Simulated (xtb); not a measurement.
# C2H8OPSi+ (SMILES C=CO[SiH2][PH3+]): GFN2-xTB

Aim: the vertical singlet–triplet gap of C2H8OPSi+ at GFN2-xTB, from 2 runs. 

The results are computed with xtb 6.7.1.

## Step 1: Starting point

C2H8OPSi+: 13 atoms, total charge +1, spin state singlet. As SMILES, `C=CO[SiH2][PH3+]`. The coordinates come from a GFN2-xTB relaxation. This is one conformer, not always the lowest.

Bond lengths: C1–C2 1.316 Å, C2–O3 1.376 Å, O3–Si4 1.577 Å, Si4–P5 2.420 Å, C1–H6 1.076 Å, C1–H7 1.074 Å, C2–H8 1.080 Å, Si4–H9 1.449 Å, Si4–H10 1.458 Å, P5–H11 1.379 Å, P5–H12 1.380 Å, P5–H13 1.378 Å. Some angles: C1–C2–O3 121.1°, C2–O3–Si4 148.4°, O3–Si4–P5 105.9°, C1–C2–H8 124.2°, O3–C2–H8 114.7°, C2–C1–H6 121.7°, C2–C1–H7 120.6°, O3–Si4–H9 105.0°, O3–Si4–H10 118.6°, P5–Si4–H9 100.9°.

## Step 2: Energy and gradient at GFN2-xTB

coord

```
$coord
     -0.928875979299     -0.436791296446      5.404427743817  c
      0.443707694062     -0.161552686394      3.347914391432  c
     -0.298671213997     -1.208820007401      1.086857083317  o
      0.414398041869     -2.012123685718     -1.693893806331  si
      0.049850975168      1.779007070984     -4.226788217473  p
     -2.662794184949     -1.498326049693      5.397152298237  h
     -0.340150702433      0.394234664119      7.159340806712  h
      2.200680558433      0.874395175126      3.271474969691  h
     -1.739530692241     -3.444781752580     -2.591135770303  h
      3.045879464933     -2.592987701905     -2.266556411137  h
     -2.332129907662      2.742105990399     -4.657192239618  h
      1.268044024146      3.981312793884     -3.544502600177  h
      0.879610819230      1.584308588364     -6.687079350907  h
$end
```

Run with:

```console
$ xtb --grad --json --gfn 2 -c 1 --uhf 0 -P 1 -- coord | tee xtb.out
```

Standard output:

```text
* xtb version 6.7.1
[...]
          :  # basis functions                  40          :
[...]
          :  # electrons                        30          :
[...]
          :  Hamiltonian                  GFN2-xTB          :
[...]
          :  net charge                          1          :
          :  unpaired electrons                  0          :
[...]
   *** convergence criteria satisfied after 13 iterations ***
[...]
         ::                     SUMMARY                     ::
         :::::::::::::::::::::::::::::::::::::::::::::::::::::
         :: total energy             -16.265717843464 Eh    ::
         :: gradient norm              0.000278724202 Eh/a0 ::
         :: HOMO-LUMO gap              4.107351940039 eV    ::
         ::.................................................::
         :: SCC energy               -16.458320562540 Eh    ::
         :: -> isotropic ES            0.109865505122 Eh    ::
         :: -> anisotropic ES         -0.006145922403 Eh    ::
         :: -> anisotropic XC          0.005982152824 Eh    ::
         :: -> dispersion             -0.006863741337 Eh    ::
         :: repulsion energy           0.192602719076 Eh    ::
         :: add. restraining           0.000000000000 Eh    ::
         :: total charge               1.000000000000 e     ::
         :::::::::::::::::::::::::::::::::::::::::::::::::::::
[...]
        15        2.0000           -0.5513331             -15.0025 (HOMO)
        16                         -0.4003907             -10.8952 (LUMO)
[...]
     #   Z          covCN         q      C6AA      α(0)
     1   6 c        2.834    -0.095    30.387     9.033
     2   6 c        2.778     0.092    25.947     8.343
     3   8 o        1.625    -0.251    18.182     5.755
     4  14 si       3.520     0.536    98.987    19.213
     5  15 p        3.821     0.114   155.280    22.384
     6   1 h        0.926     0.097     1.808     2.103
     7   1 h        0.926     0.101     1.773     2.082
     8   1 h        0.926     0.062     2.170     2.304
     9   1 h        0.922     0.025     2.665     2.553
    10   1 h        0.920     0.025     2.664     2.553
    11   1 h        0.977     0.101     1.767     2.077
    12   1 h        0.977     0.106     1.726     2.053
    13   1 h        0.977     0.087     1.903     2.155
[...]
     #   Z sym  total        # sym  WBO       # sym  WBO       # sym  WBO
 ---------------------------------------------------------------------------
     1   6 c    3.979 --     2 c    1.933     6 h    0.965     7 h    0.962
     2   6 c    3.891 --     1 c    1.933     3 o    0.965     8 h    0.958
     3   8 o    2.530 --     4 si   1.391     2 c    0.965
     4  14 si   3.853 --     3 o    1.391    10 h    0.858     9 h    0.852
                             5 p    0.567
     5  15 p    3.507 --    13 h    0.942    11 h    0.934    12 h    0.929
                             4 si   0.567
     6   1 h    0.990 --     1 c    0.965
     7   1 h    0.989 --     1 c    0.962
     8   1 h    0.996 --     2 c    0.958
     9   1 h    0.999 --     4 si   0.852
    10   1 h    0.999 --     4 si   0.858
    11   1 h    0.990 --     5 p    0.934
[...]
molecular dipole:
                 x           y           z       tot (Debye)
 q only:        0.282       0.091      -1.963
   full:        0.352       0.266      -2.236       5.793
molecular quadrupole (traceless):
[...]
          | TOTAL ENERGY              -16.265717843464 Eh   |
          | GRADIENT NORM               0.000278724202 Eh/α |
          | HOMO-LUMO GAP               4.107351940039 eV   |
           -------------------------------------------------
[...]
```

Standard error:

```text
normal termination of xtb
```

It took 0.025 s on 1 thread of AMD EPYC 9R45 (Zen 5), shared host.

## Step 3: The triplet at the same level

.CHRG

```
1
```

.UHF

```
2
```

struc.xyz

```xyz
13
start
C     -0.49154    -0.23114     2.85990
C      0.23480    -0.08549     1.77164
O     -0.15805    -0.63968     0.57514
Si     0.21929    -1.06477    -0.89637
P      0.02638     0.94141    -2.23672
H     -1.40909    -0.79288     2.85605
H     -0.18000     0.20862     3.78856
H      1.16455     0.46271     1.73119
H     -0.92052    -1.82290    -1.37117
H      1.61181    -1.37215    -1.19941
H     -1.23411     1.45106    -2.46448
H      0.67102     2.10682    -1.87567
H      0.46547     0.83838    -3.53865
```

Run with:

```console
$ xtb --grad --gfn 2 --parallel 1 -- struc.xyz > out.txt 2> xtb.err
```

Standard output, shortened:

```text
* xtb version 6.7.1
[...]
          :  # basis functions                  40          :
[...]
          :  # electrons                        30          :
[...]
          :  Hamiltonian                  GFN2-xTB          :
[...]
          :  net charge                          1          :
          :  unpaired electrons                  2          :
[...]
   *** convergence criteria satisfied after 19 iterations ***
[...]
         ::                     SUMMARY                     ::
         :::::::::::::::::::::::::::::::::::::::::::::::::::::
         :: total energy             -16.089660019279 Eh    ::
         :: gradient norm              0.228256169996 Eh/a0 ::
         :: HOMO-LUMO gap              0.314428331781 eV    ::
         ::.................................................::
         :: SCC energy               -16.282262738360 Eh    ::
         :: -> isotropic ES            0.100702767722 Eh    ::
         :: -> anisotropic ES         -0.007308785619 Eh    ::
         :: -> anisotropic XC          0.008040573864 Eh    ::
         :: -> dispersion             -0.006816386629 Eh    ::
         :: repulsion energy           0.192602719081 Eh    ::
         :: add. restraining           0.000000000000 Eh    ::
         :: total charge               0.999999999999 e     ::
         :::::::::::::::::::::::::::::::::::::::::::::::::::::
[...]
        16        0.9977           -0.3946453             -10.7388 (HOMO)
        17        0.0023           -0.3830903             -10.4244 (LUMO)
[...]
molecular dipole:
                 x           y           z       tot (Debye)
 q only:        0.216       0.136      -1.106
   full:        0.316       0.645      -1.348       3.882
molecular quadrupole (traceless):
[...]
          | TOTAL ENERGY              -16.089660019279 Eh   |
          | GRADIENT NORM               0.228256169996 Eh/α |
          | HOMO-LUMO GAP               0.314428331781 eV   |
           -------------------------------------------------
[...]
```

Standard error:

```text
normal termination of xtb
```

It took 0.029 s on 1 thread of AMD EPYC 9R45 (Zen 5), shared host.

## Step 4: Summary of results

Level: GFN2-xTB.

```
                                        quantity          value
                           singlet: total energy   -16.26572 Eh
                            singlet: HOMO energy      -15.00 eV
                            singlet: LUMO energy      -10.90 eV
                          singlet: HOMO–LUMO gap        4.11 eV
                      singlet: dispersion energy  -18.02 kJ/mol
               singlet: largest force on an atom     0.009 eV/Å
         singlet: mean polarisability (D4 model)     82.6 bohr³
                           triplet: total energy   -16.08966 Eh
            triplet: HOMO energy (partly filled)      -10.74 eV
                            triplet: LUMO energy      -10.42 eV
                      triplet: dispersion energy  -17.90 kJ/mol
               triplet: largest force on an atom     8.425 eV/Å
         triplet: mean polarisability (D4 model)     82.5 bohr³
vertical energy of the triplet above the singlet       4.791 eV
```

**Reading.** The method runs without spin polarisation, so open shells lack the exchange term that lowers high spin: such gaps come out too high and can have the wrong sign. At this shape the triplet lies 4.79 eV (110 kcal/mol) above the singlet.
